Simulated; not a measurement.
# YbP (CsCl type): equation of state

Aim: the bulk modulus of YbP (CsCl type) from energies at several volumes around the relaxed one. The cell was built by placing the elements on the sites of a structure type; the runs don't test whether it is the stable form.

Program: an electronic-structure code. Level of theory: DFT PBEsol, scalar-relativistic, plane waves, PAW. These are calculated values, not measurements.

**1. The structure to begin with**

Symmetry: Pm-3m, No. 221, cubic system. Conventional cell: a = 3.394 Å, b = 3.394 Å, c = 3.394 Å, α = 90.00°, β = 90.00°, γ = 90.00°. Yb (site symmetry m-3m) has 8 P at 2.94 Å as nearest neighbours. P (site symmetry m-3m) is surrounded by 8 Yb at 2.94 Å.

Coordinates:

```xyz
2
Lattice="3.3940 0.0000 0.0000 0.0000 3.3940 0.0000 0.0000 0.0000 3.3940" Properties=species:S:1:pos:R:3 pbc="T T T"
Yb    0.0000    0.0000    0.0000
P     1.6970    1.6970    1.6970
```

An earlier run at PBEsol left this cell at 19.548 Å³/atom and -0.02 GPa (10×10×10 mesh).

Volume factors to run: 0.980, 1.020, 0.960, 1.040.

**2. Scaling the volume by 0.980**

Contents of input.yaml:

```yaml
crystal:
  lattice:
    - [3.3712044392, 0.0, 0.0]
    - [0.0, 3.3712044392, 0.0]
    - [0.0, 0.0, 3.3712044392]
  atoms:
    - { symbol: Yb, position: [0.0, 0.0, 0.0], spin: 0.05 }
    - { symbol: P, position: [0.5, 0.5, 0.5] }
basis:
  ecutwfc: 420
  ecutrho_ratio: 4
kpoints:
  mp_grid: { grid: [10, 10, 10] }
hamiltonian:
  xc: pbesol
scf:
  occupations: { method: gaussian, width: 0.05 }
output:
  forces: true
  stress: true
  eigenvalues: true
  populations: true
magnetization:
  spin_polarized: true
```

On the command line:

```bash
> dft run input.yaml --threads 4 --pin off --max-ram 4096MiB --backend cpu --events-out ev --progress --plain --runs-dir out
```

The program printed, shortened:

```text
Warning: where an SCF of this run starts from atoms to list the orders of its open shells, Yb (site 0, from 0) starts with 0.44 μB on its 4f shell, in the place of the 0.05 μB that the deck gives it: an open f shell starts with all that it can hold by Hund's first rule. To start from [...]
Warning: RAYON_NUM_THREADS=4 ignored (pool sized by the plan → 4); use --threads N
Yb: projections on atomic orbitals take those of the free atom [Kr 4d10] 4f14 5s2 5p6 5d0 6s2, of charge +0.00 (hamiltonian.pseudopotentials.projection_atoms); the dataset's partial waves leave at most 1.5e-4 of an orbital's norm unspanned inside its sphere
[...]
Pseudopotentials: kind: paw
Pseudopotential: Yb, paw, valence charge 24, recommended cutoff 420 eV (normal), Yb.paw
Pseudopotential: P, paw, valence charge 5, recommended cutoff 420 eV (normal), P.paw
Functional definition: PBEsol
[...]
Crystal: 2 atoms, lattice volume = 38.314 Å³
Basis set: ecut = 420 eV, 739 PW (Γ), exchange–correlation on 48×48×48 points (8 copies of the dense FFT grid, shifted against one another)
Bands: 19, of which v1, the nominal top of the filled ones, is band 15 counted from 1 (14 counted from 0)
Symmetry: 48 space group operations
Space group: Pm-3m (ITA 221), of the structure as read, at distance tolerance 3.4e-5 Å
Magnetic group: BNS 221.92 (UNI 1594), of the structure as read, at distance tolerance 3.4e-5 Å
k-points: 56 of 1000
[...]
Starting moments: Σ|m| = 0.05 μB on 1 of 2 sites
[...]
SCF iter   1: F=—  HF=-14418.772649 eV  |F-HF|=—  |Δ(HF+E_count)|=         —  Δρ=4.10e-2 (↑4.10e-2 ↓1.21e-2)  dr2=1.17e0  dr2_m=1.25e-1  M=0.225 μB ∫|m|=0.230 μB  β_m=0.30  ethr=3.10e-3  ⟨swp⟩=5.7  Hψ=10866  notcnv=0
[...]
SCF iter  16: F=-14418.529836 eV  HF=-14418.529836 eV  |F-HF|=1.09e-11  |Δ(HF+E_count)|=  2.69e-10  Δρ=6.30e-8 (↑6.30e-8 ↓6.18e-8)  dr2=3.94e-12  dr2_m=2.25e-13  M=0.077 μB ∫|m|=0.077 μB  ethr=1.03e-11  ⟨swp⟩=2.3  Hψ=6896  notcnv=0
[...]
SCF converged after 16 iterations
Magnetization: 0.0770 μB (14.5385 up, 14.4615 down)
Absolute magnetization: 0.0774 μB (∫|ρ↑−ρ↓|, with the PAW one-centre terms)
Spin contamination: 0.0006 ħ² per cell (⟨S²⟩ above its minimum at these occupations)
Per-site moments (μB) at R_I (Å): [(0.05606121650252853, 1.2043138328504548), (0.016077667913811242, 1.2043138328504548)]
Free energy (F): -14418.529836 eV
[...]
E sigma→0 (E₀):  -14418.527703 eV
Entropy (-TS):   -0.004265 eV (-2.132 meV/atom)
Fermi energy:    13.978274 eV
[...]
--- Forces (eV/Å), atoms counted from 1 ---
  atom   1  Yb     0.00000000     0.00000000     0.00000000
  atom   2  P      0.00000000     0.00000000     0.00000000
[...]
--- Stress (GPa, compression-positive) ---
        1.533828       0.000000       0.000000
        0.000000       1.533828       0.000000
        0.000000       0.000000       1.533828
  P = ⅓ Tr σ = 1.5338 GPa (15.338 kbar)
--- Band table (eV; the first three rows and the last of 112) ---
  k-point 0 ↑: bands = ["-37.3585", "-9.4791", "-9.4791", "-9.4791", "2.2805", "13.1625", "13.1625", "13.1625", "13.4324", "13.4407", "13.4407", "13.4407", "13.9634", "13.9634", "14.8548", "14.8548", "14.8548", "18.5201", "20.0763"]
[...]
--- Löwdin populations: 2 sites ---
  site symbol       q [e]    m [muB]
     0     Yb     24.0955     0.0517
     1      P      4.8566     0.0247
  spilling = 0.001653 (of n_electrons = 29.000000)
```

It took 5.8 s on 4 threads of an Arm CPU, shared host; peak memory 0.41 GiB.

Read off: volume 19.157 Å³/atom, pressure 1.53 GPa, no gap, moments in the atoms' spheres Yb 0.06 μB.

**3. Volume × 1.020**

Edit input.yaml of step 2 so:

```diff
@@ -2,5 +2,5 @@
   lattice:
-    - [3.3712044392, 0.0, 0.0]
-    - [0.0, 3.3712044392, 0.0]
-    - [0.0, 0.0, 3.3712044392]
+    - [3.4164609058, 0.0, 0.0]
+    - [0.0, 3.4164609058, 0.0]
+    - [0.0, 0.0, 3.4164609058]
   atoms:
```

On the command line:

```bash
> dft run input.yaml --threads 4 --pin off --max-ram 4096MiB --backend cpu --events-out ev --progress --plain --runs-dir out
```

The program printed, shortened:

```text
Warning: where an SCF of this run starts from atoms to list the orders of its open shells, Yb (site 0, from 0) starts with 0.44 μB on its 4f shell, in the place of the 0.05 μB that the deck gives it: an open f shell starts with all that it can hold by Hund's first rule. To start from [...]
Warning: RAYON_NUM_THREADS=4 ignored (pool sized by the plan → 4); use --threads N
Yb: projections on atomic orbitals take those of the free atom [Kr 4d10] 4f14 5s2 5p6 5d0 6s2, of charge +0.00 (hamiltonian.pseudopotentials.projection_atoms); the dataset's partial waves leave at most 1.5e-4 of an orbital's norm unspanned inside its sphere
[...]
[... 4 set-up lines as earlier in the session ...]
[...]
Crystal: 2 atoms, lattice volume = 39.878 Å³
Basis set: ecut = 420 eV, 751 PW (Γ), exchange–correlation on 48×48×48 points (8 copies of the dense FFT grid, shifted against one another)
Bands: 19, of which v1, the nominal top of the filled ones, is band 15 counted from 1 (14 counted from 0)
[...]
WARN: the starting moments were not kept: the SCF closed with an absolute magnetisation of 2.0e-4 μB, where they sum to 0.05 μB in size (1 site). That is at most 0.1 of that sum. Measured as dr2_m measures the in/out step, that magnetisation stands 5.7e-8 eV from none, at or under the [...]
SCF converged after 17 iterations
Magnetization: -0.0002 μB (14.4999 up, 14.5001 down)
Absolute magnetization: 0.0002 μB (∫|ρ↑−ρ↓|, with the PAW one-centre terms)
Spin contamination: 0.0000 ħ² per cell (⟨S²⟩ above its minimum at these occupations)
Per-site moments (μB) at R_I (Å): [(-0.00015614204589074884, 1.2204810483769177), (-3.9205565014396064e-5, 1.2204810483769177)]
Free energy (F): -14418.529810 eV
[...]
E sigma→0 (E₀):  -14418.527714 eV
Entropy (-TS):   -0.004191 eV (-2.095 meV/atom)
Fermi energy:    13.296726 eV
[...]
--- Forces (eV/Å), atoms counted from 1 ---
  atom   1  Yb    -0.00000000     0.00000000    -0.00000000
  atom   2  P      0.00000000     0.00000000     0.00000000
[...]
--- Stress (GPa, compression-positive) ---
       -1.466268       0.000000       0.000000
        0.000000      -1.466268       0.000000
        0.000000       0.000000      -1.466268
  P = ⅓ Tr σ = -1.4663 GPa (-14.663 kbar)
--- Band table (eV; the first three rows and the last of 112) ---
  k-point 0 ↑: bands = ["-38.0271", "-10.1683", "-10.1683", "-10.1683", "1.8351", "12.5521", "12.5521", "12.5521", "12.8193", "12.8193", "12.8193", "12.8368", "13.4441", "13.4441", "14.1310", "14.1310", "14.1310", "17.4330", "19.3213"]
[...]
--- Löwdin populations: 2 sites ---
  site symbol       q [e]    m [muB]
     0     Yb     24.0524    -0.0001
     1      P      4.8997    -0.0001
  spilling = 0.001654 (of n_electrons = 29.000000)
```

It took 6 s on 4 threads of an Arm CPU, shared host; peak memory 0.41 GiB.

This gives: volume 19.939 Å³/atom, pressure -1.47 GPa, a metal on this mesh, no moment left.

**4. Scaling the volume by 0.960**

Edit input.yaml of step 3 so:

```diff
@@ -2,7 +2,7 @@
   lattice:
-    - [3.4164609058, 0.0, 0.0]
-    - [0.0, 3.4164609058, 0.0]
-    - [0.0, 0.0, 3.4164609058]
+    - [3.3481132732, 0.0, 0.0]
+    - [0.0, 3.3481132732, 0.0]
+    - [0.0, 0.0, 3.3481132732]
   atoms:
-    - { symbol: Yb, position: [0.0, 0.0, 0.0], spin: 0.05 }
+    - { symbol: Yb, position: [0.0, 0.0, 0.0], spin: 0.06 }
     - { symbol: P, position: [0.5, 0.5, 0.5] }
```

On the command line:

```bash
> dft run input.yaml --threads 4 --pin off --max-ram 4096MiB --backend cpu --events-out ev --progress --plain --runs-dir out
```

The program printed, shortened:

```text
Warning: where an SCF of this run starts from atoms to list the orders of its open shells, Yb (site 0, from 0) starts with 0.44 μB on its 4f shell, in the place of the 0.06 μB that the deck gives it: an open f shell starts with all that it can hold by Hund's first rule. To start from [...]
Warning: RAYON_NUM_THREADS=4 ignored (pool sized by the plan → 4); use --threads N
Yb: projections on atomic orbitals take those of the free atom [Kr 4d10] 4f14 5s2 5p6 5d0 6s2, of charge +0.00 (hamiltonian.pseudopotentials.projection_atoms); the dataset's partial waves leave at most 1.5e-4 of an orbital's norm unspanned inside its sphere
[...]
[... 4 set-up lines as earlier in the session ...]
[...]
Crystal: 2 atoms, lattice volume = 37.532 Å³
[...]
Spin contamination: 0.0009 ħ² per cell (⟨S²⟩ above its minimum at these occupations)
Per-site moments (μB) at R_I (Å): [(0.07111791090612267, 1.1960648491023658), (0.02188458115727156, 1.1960648491023658)]
Free energy (F): -14418.518242 eV
[...]
E sigma→0 (E₀):  -14418.516109 eV
Entropy (-TS):   -0.004267 eV (-2.134 meV/atom)
Fermi energy:    14.336398 eV
[...]
--- Forces (eV/Å), atoms counted from 1 ---
  atom   1  Yb    -0.00000000     0.00000000    -0.00000000
  atom   2  P      0.00000000    -0.00000000     0.00000000
[...]
--- Stress (GPa, compression-positive) ---
        3.240916       0.000000       0.000000
        0.000000       3.240916       0.000000
        0.000000       0.000000       3.240916
  P = ⅓ Tr σ = 3.2409 GPa (32.409 kbar)
--- Band table (eV; the first three rows and the last of 112) ---
  k-point 0 ↑: bands = ["-37.0040", "-9.1139", "-9.1139", "-9.1139", "2.5173", "13.4879", "13.4879", "13.4879", "13.7552", "13.7702", "13.7702", "13.7702", "14.2375", "14.2375", "15.2403", "15.2403", "15.2403", "19.0992", "20.4757"]
[...]
--- Löwdin populations: 2 sites ---
  site symbol       q [e]    m [muB]
     0     Yb     24.1194     0.0657
     1      P      4.8325     0.0335
  spilling = 0.001659 (of n_electrons = 29.000000)
```

It took 5.5 s on 4 threads of an Arm CPU, shared host; peak memory 0.41 GiB.

Result: volume 18.766 Å³/atom, pressure 3.24 GPa, metallic, moments in the atoms' spheres Yb 0.07 μB.

**5. At 1.040 of the relaxed volume**

Edit input.yaml of step 4 so:

```diff
@@ -2,7 +2,7 @@
   lattice:
-    - [3.3481132732, 0.0, 0.0]
-    - [0.0, 3.3481132732, 0.0]
-    - [0.0, 0.0, 3.3481132732]
+    - [3.4386463385, 0.0, 0.0]
+    - [0.0, 3.4386463385, 0.0]
+    - [0.0, 0.0, 3.4386463385]
   atoms:
-    - { symbol: Yb, position: [0.0, 0.0, 0.0], spin: 0.06 }
+    - { symbol: Yb, position: [0.0, 0.0, 0.0], spin: 0.05 }
     - { symbol: P, position: [0.5, 0.5, 0.5] }
```

On the command line:

```bash
> dft run input.yaml --threads 4 --pin off --max-ram 4096MiB --backend cpu --events-out ev --progress --plain --runs-dir out
```

The program printed, shortened:

```text
Warning: where an SCF of this run starts from atoms to list the orders of its open shells, Yb (site 0, from 0) starts with 0.44 μB on its 4f shell, in the place of the 0.05 μB that the deck gives it: an open f shell starts with all that it can hold by Hund's first rule. To start from [...]
Warning: RAYON_NUM_THREADS=4 ignored (pool sized by the plan → 4); use --threads N
Yb: projections on atomic orbitals take those of the free atom [Kr 4d10] 4f14 5s2 5p6 5d0 6s2, of charge +0.00 (hamiltonian.pseudopotentials.projection_atoms); the dataset's partial waves leave at most 1.5e-4 of an orbital's norm unspanned inside its sphere
[...]
[... 4 set-up lines as earlier in the session ...]
[...]
Crystal: 2 atoms, lattice volume = 40.660 Å³
Basis set: ecut = 420 eV, 799 PW (Γ), exchange–correlation on 48×48×48 points (8 copies of the dense FFT grid, shifted against one another)
Bands: 19, of which v1, the nominal top of the filled ones, is band 15 counted from 1 (14 counted from 0)
[...]
WARN: the starting moments were not kept: the SCF closed with an absolute magnetisation of 3.8e-6 μB, where they sum to 0.05 μB in size (1 site). That is at most 0.1 of that sum. Measured as dr2_m measures the in/out step, that magnetisation stands 2.2e-11 eV from none, at or under the [...]
SCF converged after 17 iterations
Magnetization: -0.0000 μB (14.5000 up, 14.5000 down)
Absolute magnetization: 0.0000 μB (∫|ρ↑−ρ↓|, with the PAW one-centre terms)
Spin contamination: 0.0000 ħ² per cell (⟨S²⟩ above its minimum at these occupations)
Per-site moments (μB) at R_I (Å): [(-3.0768777186241028e-6, 1.2284064720556795), (-5.630471148584575e-7, 1.2284064720556795)]
Free energy (F): -14418.519407 eV
[...]
E sigma→0 (E₀):  -14418.517352 eV
Entropy (-TS):   -0.004109 eV (-2.054 meV/atom)
Fermi energy:    12.974775 eV
[...]
--- Forces (eV/Å), atoms counted from 1 ---
  atom   1  Yb    -0.00000000     0.00000000     0.00000000
  atom   2  P      0.00000000    -0.00000000    -0.00000000
[...]
--- Stress (GPa, compression-positive) ---
       -2.773473       0.000000       0.000000
       -0.000000      -2.773473       0.000000
        0.000000       0.000000      -2.773473
  P = ⅓ Tr σ = -2.7735 GPa (-27.735 kbar)
--- Band table (eV; the first three rows and the last of 112) ---
  k-point 0 ↑: bands = ["-38.3516", "-10.5002", "-10.5002", "-10.5002", "1.6211", "12.2522", "12.2522", "12.2522", "12.5147", "12.5147", "12.5147", "12.5301", "13.1967", "13.1967", "13.7827", "13.7827", "13.7827", "16.9193", "18.9605"]
[...]
--- Löwdin populations: 2 sites ---
  site symbol       q [e]    m [muB]
     0     Yb     24.0326    -0.0000
     1      P      4.9193    -0.0000
  spilling = 0.001659 (of n_electrons = 29.000000)
```

Wall time 5.9 s (4 threads of an Arm CPU, shared host); peak memory 0.42 GiB.

Result: volume 20.330 Å³/atom, pressure -2.77 GPa, metallic, no moment left.

**6. Energy and pressure against volume**

Energies have the smearing extrapolated to zero and count from the lowest point.

| volume (Å³/atom) | energy (meV/atom) | pressure (GPa) | gap (eV) |
| --- | --- | --- | --- |
| 18.766 | 7.63 | 3.24 | metal |
| 19.157 | 1.83 | 1.53 | metal |
| 19.548 | 0.00 | -0.02 | metal |
| 19.939 | 1.82 | -1.47 | metal |
| 20.330 | 7.00 | -2.77 | metal |

volume (Å³/atom), energy (meV/atom) and a bar:
```
    18.77        7.6 ##############################
    19.16        1.8 #######
    19.55        0.0 
    19.94        1.8 #######
    20.33        7.0 ############################
```

**7. Outcome**

| quantity | value |
| --- | --- |
| V0 | 19.543 Å³/atom |
| B0 | 75 GPa |
| B0′ | 3.2 |
| scatter of the fit | 0.000 meV/atom |

In words: The fitted minimum lies at 19.54 Å³/atom, and the bulk modulus is 75 GPa. One per cent of compression takes about 0.75 GPa. These are values at 0 K without zero-point motion. Without a U the 4f levels lie nearer the Fermi level than in photoemission. Spin–orbit coupling, which splits the 4f levels, is left out.
